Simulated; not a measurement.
# Ba2NCl: one candidate structure, part 2 of 2

Where does Ba2NCl go from the start given, ZnCu2Ni type (P4/mmm, No. 123)?

DFT PBE, scalar-relativistic, plane waves, PAW.

### 4 Variant: xc revpbe, dispersion d4, ecutwfc left out

Input file input.yaml:

```yaml
crystal:
  lattice:
    - [5.1207242966, 0.0, 0.0]
    - [0.0, 5.1207242966, 0.0]
    - [0.0, 0.0, 3.670811484]
  atoms:
    - { symbol: Ba, position: [0.0, 0.5, 0.5] }
    - { symbol: Ba, position: [0.5, 0.0, 0.5] }
    - { symbol: "N", position: [0.5, 0.5, 0.0], spin: 0.88 }
    - { symbol: Cl, position: [0.0, 0.0, 0.0] }
kpoints:
  mp_grid: { grid: [10, 10, 10] }
hamiltonian:
  xc: revpbe
  dispersion: d4
scf:
  occupations: { method: gaussian, width: 0.1 }
output:
  forces: true
  eigenvalues: true
  stress: true
magnetization:
  spin_polarized: true
```

On the command line:

```
dft run input.yaml --threads 1 --pin off --max-ram 2560MiB --backend cpu --events-out ev --progress --plain --runs-dir out
```

Standard output (excerpt; [...] marks lines left out):

```text
Warning: RAYON_NUM_THREADS=1 ignored (pool sized by the plan → 1); use --threads N
[...]
Pseudopotentials: kind: paw
Pseudopotential: Ba, paw, valence charge 10, recommended cutoff 420 eV (normal), Ba.paw
Pseudopotential: N, paw, valence charge 5, recommended cutoff 420 eV (normal), N.paw
Pseudopotential: Cl, paw, valence charge 7, recommended cutoff 420 eV (normal), Cl.paw
Functional definition: revPBE
[...]
Crystal: 4 atoms, lattice volume = 96.255 Å³
Basis set: ecut = 420 eV, 1885 PW (Γ), exchange–correlation on 72×72×50 points (8 copies of the dense FFT grid, shifted against one another)
Bands: 21, of which v1, the nominal top of the filled ones, is band 16 counted from 1 (15 counted from 0)
Symmetry: 16 space group operations
Space group: P4/mmm (ITA 123), of the structure as read, at distance tolerance 4.6e-5 Å
Magnetic group: BNS 123.339 (UNI 999), of the structure as read, at distance tolerance 4.6e-5 Å
k-points: 126 of 1000
[...]
Starting moments: Σ|m| = 0.88 μB on 1 of 4 sites
[...]
WARN: the starting moments were not kept: the SCF closed with an absolute magnetisation of 3.4e-6 μB, where they sum to 0.88 μB in size (1 site). That is at most 0.1 of that sum. Measured as dr2_m measures the in/out step, that magnetisation stands 7.5e-12 eV from none, at or under the [...]
SCF converged after 18 iterations
Magnetization: -0.0000 μB (16.0000 up, 16.0000 down)
Absolute magnetization: 0.0000 μB (∫|ρ↑−ρ↓|, with the PAW one-centre terms)
Spin contamination: 0.0000 ħ² per cell (⟨S²⟩ above its minimum at these occupations)
Per-site moments (μB) at R_I (Å): [(1.2036692908684453e-7, 1.2994842468976517), (1.2036692894505995e-7, 1.2994842468976517), (-2.6563457930810707e-6, 1.2994842468976517), (2.447474536676493e-8, 1.2994842468976517)]
Free energy (F): -13384.335426 eV
[...]
E sigma→0 (E₀):  -13384.332817 eV
Entropy (-TS):   -0.005218 eV (-1.305 meV/atom)
Fermi energy:    10.843231 eV
[...]
--- Forces (eV/Å), atoms counted from 1 ---
  atom   1  Ba     0.00000000    -0.00000000     0.00000000
  atom   2  Ba     0.00000000    -0.00000000     0.00000000
  atom   3  N      0.00000000    -0.00000000     0.00000000
  atom   4  Cl     0.00000000     0.00000000     0.00000000
[...]
--- Stress (GPa, compression-positive) ---
       -0.594318       0.000000       0.000000
        0.000000      -0.594318       0.000000
        0.000000       0.000000      -0.440026
  P = ⅓ Tr σ = -0.5429 GPa (-5.429 kbar)
--- Band table (eV; the first three rows and the last of 252) ---
[... band rows left out ...]
[...]
```

It took 73 s on 1 thread of Arm Neoverse V1, shared host; peak memory 0.64 GiB.

| run | ending | energy change | pressure (GPa) | gap (eV) | force (eV/Å) | cycles | time |
| --- | --- | --- | --- | --- | --- | --- | --- |
| step 3 | converged | - | 0.0 | 0.00 | 0.00 | - | 14 min |
| variant | converged | not comparable | -0.5 | 0.00 | 0.00 | 18 | 73 s |

A change of functional puts the total energy on another scale; the pressure goes from 0.0 to -0.5 GPa. The dispersion term changed too.

### 5 Relaxing again on a mesh for the new cell

Input file input.yaml:

```yaml
crystal:
  lattice:
    - [5.1207242966, 0.0, 0.0]
    - [0.0, 5.1207242966, 0.0]
    - [0.0, 0.0, 3.670811484]
  atoms:
    - { symbol: Ba, position: [0.0, 0.5, 0.5] }
    - { symbol: Ba, position: [0.5, 0.0, 0.5] }
    - { symbol: "N", position: [0.5, 0.5, 0.0] }
    - { symbol: Cl, position: [0.0, 0.0, 0.0] }
basis:
  ecutwfc: 420
kpoints:
  mp_grid: { grid: [10, 10, 12] }
hamiltonian:
  xc: pbe
scf:
  occupations: { method: gaussian, width: 0.1 }
output:
  forces: true
  stress: true
  eigenvalues: true
relax:
  adjacent_minimum: "off"
  f_tol: 0.01
  max_steps: 80
  cell: { stress_tol: 0.05 }
```

On the command line:

```
dft run input.yaml --threads 1 --pin off --max-ram 2560MiB --backend cpu --events-out ev --progress --plain --runs-dir out
```

Standard output (excerpt; [...] marks lines left out):

```text
Warning: RAYON_NUM_THREADS=1 ignored (pool sized by the plan → 1); use --threads N
[...]
[... 5 set-up lines as earlier in the session ...]
[...]
Crystal: 4 atoms, lattice volume = 96.255 Å³
Basis set: ecut = 420 eV, 1885 PW (Γ), exchange–correlation on 72×72×50 points (8 copies of the dense FFT grid, shifted against one another)
Bands: 20, of which v1, the nominal top of the filled ones, is band 16 counted from 1 (15 counted from 0)
[... 2 set-up lines as earlier in the session ...]
k-points: 147 of 1200
[...]
--- Stress (GPa, compression-positive) ---
        0.011124       0.000000       0.000000
        0.000000       0.011124       0.000000
        0.000000       0.000000      -0.018630
  P = ⅓ Tr σ = 0.0012 GPa (0.012 kbar)
--- Band table (eV; the first three rows and the last of 147) ---
  k-point 0: bands = ["-17.9888", "-17.6535", "-7.4031", "-3.9342", "-3.9342", "-2.6079", "-2.4718", "-2.4718", "-2.2246", "-0.6188", "4.9675", "4.9675", "5.0405", "10.0298", "10.3837", "10.5313", "10.5313", "11.0588", "11.5923", "11.9053"]
[...]
--- Relaxed structure (1 steps of the walk, 1 accepted, 1 SCFs on fresh bases) ---
  F+E_penalty+E_count = -13365.67186576 eV   max|allowed force component| = 6.015e-30 eV/Å   (the final SCF, on the basis selected at the relaxed cell)
  cell:  # Å, volume = 96.2553 Å³
    - [5.1207242966, 0.0, 0.0]
    - [0.0, 5.1207242966, 0.0]
    - [0.0, 0.0, 3.670811484]
  atoms:
    - { symbol: Ba, position: [0.0, 0.5, 0.49999999999999994] }
    - { symbol: Ba, position: [0.5, 0.0, 0.49999999999999994] }
    - { symbol: N, position: [0.5, 0.5, 0.0] }
    - { symbol: Cl, position: [0.0, 0.0, 0.0] }
```

Wall time 44 s (1 thread of Arm Neoverse V1, shared host); peak memory 0.53 GiB.

Step by step:

```csv
step,energy from step 1 (eV/cell),largest force component (eV/Å),pressure (GPa),volume (Å³)
1,0.0000,0.0000,0.00,96.26
2,0.0000,0.0000,0.00,96.26
```

Step 1 is the start. Step 2 repeats the geometry before it on a plane-wave basis chosen anew for that cell, so its energy need not be comparable with the rows above.

|  | before | after | change |
| --- | --- | --- | --- |
| a (Å) | 5.121 | 5.121 | 0.0 % |
| b (Å) | 5.121 | 5.121 | 0.0 % |
| c (Å) | 3.671 | 3.671 | 0.0 % |
| volume (Å³/atom) | 24.06 | 24.06 | 0.0 % |
| shortest distance (Å) | 3.150 | 3.150 | 0.0 % |
| space group (0.01 Å) | P4/mmm | P4/mmm | same |

Forces and stress were held to the start's 16 operations: a distortion of lower symmetry was not tested.

### 6 Results

What follows sums up all 2 parts. Changes of volume or cell count from the first structure of part 1.

Formation energies count from the elements, computed with the same settings in runs not shown here.

| quantity | value |
| --- | --- |
| cell | a = 5.121 Å, b = 5.121 Å, c = 3.671 Å, α = 90.00°, β = 90.00°, γ = 90.00° |
| space group | P4/mmm (No. 123) |
| volume | 24.06 Å³/atom |
| gap on the mesh | none (metal) |
| formation energy from the elements | -0.783 eV/atom |

**Reading.** The space group stayed P4/mmm, and from the first guess the volume went from 27.92 to 24.06 Å³/atom. With -0.78 eV/atom it lies under the elements, which doesn't yet make it stable against other compounds of them. A spin-polarised run here lost its starting moments, which speaks against magnetism, though one start doesn't rule it out.
